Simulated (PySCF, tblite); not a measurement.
# VF₆−: changes of charge

What do calculations give for the changes of charge of VF₆− (`[F][V-]([F])([F])([F])([F])[F]`)?

Programs: tblite 0.8.0 and PySCF 2.14.0, with routines of our own; each step states its level. All values are computed. Atoms count from 0.

## 1. The starting structure

7 atoms, charge -1, multiplicity 1; geometry from: start built from the parent or by distance geometry.

## 2. Relaxing the molecule with GFN2-xTB

What the job is given:

```
{"job": {"kind": "relax", "xc": "GFN2-xTB", "basis": "xTB"}, "charge": -1, "multiplicity": 1}
V      0.016200    -0.006100    -0.005300
F     -0.026600     0.000400     1.681400
F      0.033600     0.001100    -1.701200
F      1.701900     0.019200    -0.004500
F     -1.707600    -0.008800    -0.004500
F     -0.016000     1.702700    -0.000500
F      0.005200    -1.698600    -0.019600
```

On the command line:

```sh
$ OMP_NUM_THREADS=1 python redox_run.py task.json out
```

One launch serves the whole session: the jobs run in the order shown.

Log:

```text
step      E/eV     max force
  0    -841.78360    0.634
  1    -841.79067    0.282
  2    -841.79422    0.114
  3    -841.79501    0.106
  4    -841.79631    0.073
  5    -841.79652    0.033
  6    -841.79662    0.026
  7    -841.79668    0.025
  8    -841.79670    0.012
  9    -841.79671    0.007
```

Step by step:

```tsv
step	energy from step 0 (eV)	largest force (eV/Å)
0	0.0000	0.6336
1	-0.0071	0.2824
2	-0.0106	0.1144
3	-0.0114	0.1064
4	-0.0127	0.0729
5	-0.0129	0.0331
6	-0.0130	0.0257
7	-0.0131	0.0252
8	-0.0131	0.0121
9	-0.0131	0.0067
```

Distances of close pairs at the start and the end, largest changes first:

```tsv
bond	before (Å)	after (Å)	change (Å)
V0–F4	1.724	1.704	-0.020
V0–F3	1.686	1.704	+0.018
V0–F1	1.687	1.705	+0.017
V0–F6	1.693	1.704	+0.012
V0–F2	1.696	1.705	+0.009
V0–F5	1.709	1.704	-0.005
```

The end geometry stands in the next job.

## 3. Harmonic vibrations with GFN2-xTB

What the job is given:

```
{"job": {"kind": "ir", "xc": "GFN2-xTB", "basis": "xTB"}, "charge": -1, "multiplicity": 1}
V      0.000933     0.001439    -0.007713
F     -0.012045    -0.004592     1.696865
F      0.017918     0.005420    -1.712251
F      1.704925     0.014570     0.008695
F     -1.703212    -0.009943    -0.021796
F     -0.013208     1.705672    -0.004171
F      0.011356    -1.702757    -0.013785
```

Log:

```text
mode    cm-1     km/mol
  1     188.4      0.00
  2     188.5      0.00
  3     188.6      0.00
  4     328.3      0.23
  5     328.4      0.14
  6     328.5      0.16
  7     337.8     76.74
  8     338.0     76.58
  9     338.0     76.59
 10     359.8      0.03
 11     360.1      0.02
 12     494.5      0.00
 13     555.1    356.28
 14     555.7    356.32
 15     555.9    356.29
ZPE 32.572  H(298)-E 56.945  G(298)-E -44.525 kJ/mol  S 340.33 J/(mol K)
```

Which atoms move in the most intense modes:

```tsv
cm⁻¹	km/mol	atoms
328	0.2	F1 25 %, F2 25 %, F5 19 %, F6 16 %
328	0.2	F3 26 %, F6 25 %, F5 24 %, F4 24 %
338	76.7	V0 25 %, F6 14 %, F3 13 %, F5 13 %
338	76.6	V0 25 %, F1 14 %, F5 14 %, F6 12 %
338	76.6	V0 25 %, F4 14 %, F2 14 %, F1 13 %
555	356.3	V0 44 %, F2 28 %, F1 28 %
556	356.3	V0 44 %, F6 28 %, F5 28 %
556	356.3	V0 44 %, F3 28 %, F4 28 %
```

## 4. Optimising the geometry at BP86-D3(BJ)/ma-def2-SVP

The job, as its differences from that of step 3:

```diff
@@ -1,2 +1,2 @@
-{"job": {"kind": "ir", "xc": "GFN2-xTB", "basis": "xTB"}, "charge": -1, "multiplicity": 1}
+{"job": {"xc": "BP86", "basis": "ma-def2-SVP", "d3": "d3bj", "grid": 1, "kind": "geom"}, "charge": -1, "multiplicity": 1}
 V      0.000933     0.001439    -0.007713
```

Log:

```text
step   0  E = -1542.99744066  max force = 0.069765
step   1  E = -1543.03285823  max force = 0.005060
step   2  E = -1543.03308887  max force = 0.001393
step   3  E = -1543.03309554  max force = 0.000087
optimisation converged
```

Wall time 33 s (1 thread of Arm Neoverse V2, shared host).

Relaxation path:

```tsv
step	energy from step 0 (eV)	largest force component (eV/Å)
0	0.0000	3.5875
1	-0.9638	0.2602
2	-0.9700	0.0716
3	-0.9702	0.0045
```

Close pairs (by a distance rule), those that changed most:

```tsv
bond	before (Å)	after (Å)	change (Å)
V0–F3	1.704	1.802	+0.098
V0–F6	1.704	1.802	+0.098
V0–F4	1.704	1.802	+0.098
V0–F5	1.704	1.802	+0.098
V0–F2	1.705	1.802	+0.098
V0–F1	1.705	1.802	+0.098
```

The final coordinates are the input of the step that follows.

```tsv
at the end point	value
point group (found at 0.08 Å tolerance)	Oh
rotational constants (GHz, main isotopes)	2.047, 2.047, 2.047
```

## 5. Single point (VF6−): B3LYP-D3(BJ)/ma-def2-SVP

Geometry: BP86-D3(BJ)/ma-def2-SVP.

What the job is given:

```
{"job": {"kind": "sp", "xc": "B3LYP", "basis": "ma-def2-SVP", "d3": "d3bj", "grid": 2}, "charge": -1, "multiplicity": 1}
V      0.000963     0.001430    -0.007696
F     -0.008242    -0.001829     1.794625
F      0.010800     0.004315    -1.810042
F      1.803161     0.009268     0.002033
F     -1.801255    -0.006147    -0.017043
F     -0.007092     1.803653    -0.004877
F      0.008358    -1.800835    -0.010942
```

Log:

```text
coarse grid: 39360 points
cycle   1  E = -1542.2579005954  dE =  1.790e-01  |g| = 1.710e+00  |ddm| = 8.835e+00
cycle   2  E = -1522.8550899323  dE =  1.940e+01  |g| = 8.997e+00  |ddm| = 5.936e+01
cycle   3  E = -1542.7513816245  dE = -1.990e+01  |g| = 8.634e-01  |ddm| = 5.638e+01
cycle   4  E = -1542.7123901659  dE =  3.899e-02  |g| = 9.159e-01  |ddm| = 4.832e+00
cycle   5  E = -1542.8453490526  dE = -1.330e-01  |g| = 2.998e-01  |ddm| = 2.918e+00
cycle   6  E = -1542.8619505690  dE = -1.660e-02  |g| = 6.410e-03  |ddm| = 1.225e+00
cycle   7  E = -1542.8619444082  dE =  6.161e-06  |g| = 8.686e-03  |ddm| = 1.511e-02
cycle   8  E = -1542.8619585456  dE = -1.414e-05  |g| = 6.209e-04  |ddm| = 9.452e-03
cycle   9  E = -1542.8619585460  dE = -4.566e-10  |g| = 6.593e-04  |ddm| = 1.441e-03
final grid: 82920 points
cycle  10  E = -1542.8613782685  dE =  6.394e-07  |g| = 2.175e-03  |ddm| = 4.629e-03
cycle  11  E = -1542.8613660133  dE =  1.226e-05  |g| = 8.411e-03  |ddm| = 3.409e-02
cycle  12  E = -1542.8613787335  dE = -1.272e-05  |g| = 1.428e-03  |ddm| = 3.400e-02
cycle  13  E = -1542.8613791178  dE = -3.843e-07  |g| = 8.522e-05  |ddm| = 4.537e-03
cycle  14  E = -1542.8613791190  dE = -1.196e-09  |g| = 3.067e-05  |ddm| = 4.900e-04
converged SCF energy = -1542.8613791190
```

Wall time 5.5 s (1 thread of Arm Neoverse V2, shared host).

## 6. Single point (VF₆ radical): B3LYP-D3(BJ)/ma-def2-SVP

Geometry: BP86-D3(BJ)/ma-def2-SVP, that of another charge or spin state.

The job, as its differences from that of step 5:

```diff
@@ -1,2 +1,2 @@
-{"job": {"kind": "sp", "xc": "B3LYP", "basis": "ma-def2-SVP", "d3": "d3bj", "grid": 2}, "charge": -1, "multiplicity": 1}
+{"job": {"kind": "sp", "xc": "B3LYP", "basis": "ma-def2-SVP", "d3": "d3bj", "grid": 2}, "charge": 0, "multiplicity": 2}
 V      0.000963     0.001430    -0.007696
```

Log:

```text
final grid: 82920 points
cycle   1  E = -1542.5532002139  dE =  5.289e-05  |g| = 1.206e-02  |ddm| = 4.637e-02
cycle   2  E = -1542.5519874737  dE =  1.213e-03  |g| = 5.712e-02  |ddm| = 2.371e-01
cycle   3  E = -1542.5532455097  dE = -1.258e-03  |g| = 5.058e-03  |ddm| = 1.927e-01
cycle   4  E = -1542.5532553795  dE = -9.870e-06  |g| = 9.095e-04  |ddm| = 8.042e-03
cycle   5  E = -1542.5532556926  dE = -3.131e-07  |g| = 1.808e-04  |ddm| = 1.968e-03
cycle   6  E = -1542.5532556898  dE =  2.742e-09  |g| = 2.018e-04  |ddm| = 1.012e-03
cycle   7  E = -1542.5532557063  dE = -1.648e-08  |g| = 4.174e-05  |ddm| = 2.042e-04
cycle   8  E = -1542.5532557074  dE = -1.123e-09  |g| = 1.820e-05  |ddm| = 9.012e-05
converged SCF energy = -1542.5532557074
```

It took 2 min on 1 thread of Arm Neoverse V2, shared host; peak memory 0.72 GiB.

## 7. Optimising the geometry with GFN2-xTB

This step treats VF₆ radical.

What the job is given:

```
{"job": {"kind": "relax", "xc": "GFN2-xTB", "basis": "xTB"}, "charge": 0, "multiplicity": 2}
V      0.017200    -0.004700    -0.013000
F     -0.019000     0.006800     1.771600
F      0.028200    -0.003300    -1.806900
F      1.800700     0.023900    -0.018600
F     -1.804500    -0.010000    -0.005700
F     -0.018100     1.801900    -0.013700
F      0.008800    -1.795000    -0.021900
```

Log:

```text
step      E/eV     max force
  0    -829.33197    1.339
  1    -829.46603    1.165
  2    -829.67538    1.137
  3    -829.77145    0.298
  4    -829.78125    0.132
  5    -829.78208    0.091
  6    -829.78272    0.074
  7    -829.78354    0.054
  8    -829.78381    0.036
  9    -829.78394    0.042
 10    -829.78403    0.041
 11    -829.78416    0.025
 12    -829.78421    0.014
 13    -829.78423    0.011
 14    -829.78424    0.012
 15    -829.78426    0.011
 16    -829.78427    0.008
```

Step by step:

```tsv
step	energy from step 0 (eV)	largest force (eV/Å)
0	0.0000	1.3387
1	-0.1341	1.1648
2	-0.3434	1.1369
3	-0.4395	0.2981
4	-0.4493	0.1323
5	-0.4501	0.0914
6	-0.4508	0.0745
7	-0.4516	0.0545
8	-0.4518	0.0360
9	-0.4520	0.0420
10	-0.4521	0.0407
11	-0.4522	0.0255
12	-0.4522	0.0144
13	-0.4523	0.0112
14	-0.4523	0.0120
15	-0.4523	0.0112
16	-0.4523	0.0081
```

Close pairs (by a distance rule), those that changed most:

```tsv
bond	before (Å)	after (Å)	change (Å)
V0–F4	1.822	1.694	-0.128
V0–F5	1.807	1.693	-0.114
V0–F2	1.794	1.693	-0.101
V0–F6	1.790	1.693	-0.097
V0–F1	1.785	1.694	-0.091
V0–F3	1.784	1.693	-0.091
```

The next job starts from the end point, and lists it.

## 8. Vibrational analysis with GFN2-xTB

What the job is given:

```
{"job": {"kind": "ir", "xc": "GFN2-xTB", "basis": "xTB"}, "charge": 0, "multiplicity": 2}
V      0.002363     0.002735    -0.015569
F     -0.005084     0.002654     1.678063
F      0.011074     0.001715    -1.708852
F      1.694779     0.017773    -0.006558
F     -1.691159    -0.010828    -0.022585
F     -0.013551     1.696071    -0.016806
F      0.014939    -1.690457    -0.015790
```

Log:

```text
mode    cm-1     km/mol
  1     151.0      0.00
  2     151.0      0.00
  3     151.0      0.00
  4     154.6      5.14
  5     155.0      5.10
  6     155.6      5.10
  7     288.3      0.00
  8     288.8      0.00
  9     306.1      0.00
 10     306.3      0.00
 11     306.4      0.00
 12     416.4      7.02
 13     416.7      7.27
 14     417.1      6.72
 15     506.5      0.00
ZPE 24.947  H(298)-E 53.332  G(298)-E -59.006 kJ/mol  S 376.78 J/(mol K)
```

Which atoms move in the most intense modes:

```tsv
cm⁻¹	km/mol	atoms
155	5.1	V0 65 %
155	5.1	V0 65 %
156	5.1	V0 65 %
416	7.0	F2 38 %, F1 38 %
417	7.3	F6 38 %, F5 38 %
417	6.7	F3 38 %, F4 38 %
```

## 9. Relaxing the molecule at BP86-D3(BJ)/ma-def2-SVP

This step treats VF₆ radical.

The job, as its differences from that of step 8:

```diff
@@ -1,2 +1,2 @@
-{"job": {"kind": "ir", "xc": "GFN2-xTB", "basis": "xTB"}, "charge": 0, "multiplicity": 2}
+{"job": {"xc": "BP86", "basis": "ma-def2-SVP", "d3": "d3bj", "grid": 1, "kind": "geom"}, "charge": 0, "multiplicity": 2}
 V      0.002363     0.002735    -0.015569
```

Log:

```text
step   0  E = -1542.72217130  max force = 0.072132
step   1  E = -1542.75843039  max force = 0.005632
step   2  E = -1542.75870315  max force = 0.001567
step   3  E = -1542.75871116  max force = 0.000459
step   4  E = -1542.75871387  max force = 0.000834
step   5  E = -1542.75871730  max force = 0.001161
step   6  E = -1542.75872820  max force = 0.002459
step   7  E = -1542.75874465  max force = 0.004043
step   8  E = -1542.75876853  max force = 0.004047
step   9  E = -1542.75884694  max force = 0.005184
step  10  E = -1542.75870371  max force = 0.022004
step  11  E = -1542.75934964  max force = 0.009715
step  12  E = -1542.76014553  max force = 0.007977
step  13  E = -1542.76093186  max force = 0.013680
step  14  E = -1542.76165584  max force = 0.006636
step  15  E = -1542.76276714  max force = 0.020418
step  16  E = -1542.76458355  max force = 0.033380
step  17  E = -1542.76828936  max force = 0.036268
step  18  E = -1542.77002380  max force = 0.016029
step  19  E = -1542.77023028  max force = 0.014912
step  20  E = -1542.77324745  max force = 0.008258
step  21  E = -1542.77381497  max force = 0.005374
step  22  E = -1542.77405639  max force = 0.004320
step  23  E = -1542.77397471  max force = 0.003952
step  24  E = -1542.77445890  max force = 0.001566
step  25  E = -1542.77453402  max force = 0.001062
step  26  E = -1542.77470902  max force = 0.000947
step  27  E = -1542.77475591  max force = 0.001228
step  28  E = -1542.77479346  max force = 0.000993
step  29  E = -1542.77480459  max force = 0.000612
step  30  E = -1542.77480885  max force = 0.000545
step  31  E = -1542.77481170  max force = 0.000539
step  32  E = -1542.77481261  max force = 0.000432
optimisation converged
```

Run time: 11 min. Hardware: 1 thread of Arm Neoverse V2, shared host.

Step by step: (the energy doesn't fall at every step)

```tsv
step	energy from step 0 (eV)	largest force component (eV/Å)
0	0.0000	3.7092
1	-0.9867	0.2896
2	-0.9941	0.0806
3	-0.9943	0.0236
4	-0.9944	0.0429
5	-0.9945	0.0597
6	-0.9948	0.1264
7	-0.9952	0.2079
8	-0.9959	0.2081
9	-0.9980	0.2666
10	-0.9941	1.1315
11	-1.0117	0.4996
12	-1.0333	0.4102
13	-1.0547	0.7035
14	-1.0744	0.3412
15	-1.1047	1.0499
16	-1.1541	1.7165
17	-1.2549	1.8650
18	-1.3021	0.8242
19	-1.3078	0.7668
20	-1.3899	0.4246
21	-1.4053	0.2763
22	-1.4119	0.2221
23	-1.4096	0.2032
24	-1.4228	0.0805
25	-1.4249	0.0546
26	-1.4296	0.0487
27	-1.4309	0.0631
28	-1.4319	0.0511
29	-1.4322	0.0315
30	-1.4323	0.0280
31	-1.4324	0.0277
32	-1.4324	0.0222
```

Distances of close pairs at the start and the end, largest changes first:

```tsv
bond	before (Å)	after (Å)	change (Å)
V0–F4	1.694	1.965	+0.272
V0–F1	1.694	1.963	+0.269
V0–F5	1.693	1.751	+0.058
V0–F6	1.693	1.751	+0.058
V0–F2	1.693	1.719	+0.026
V0–F3	1.693	1.718	+0.025
```

The end geometry stands in the next job.

```tsv
at the end point	value
point group (found at 0.08 Å tolerance)	C2v
rotational constants (GHz, main isotopes)	2.233, 1.992, 1.953
dipole moment (D)	0.81
⟨S²⟩	0.756
```

[end of part 1 of 2]
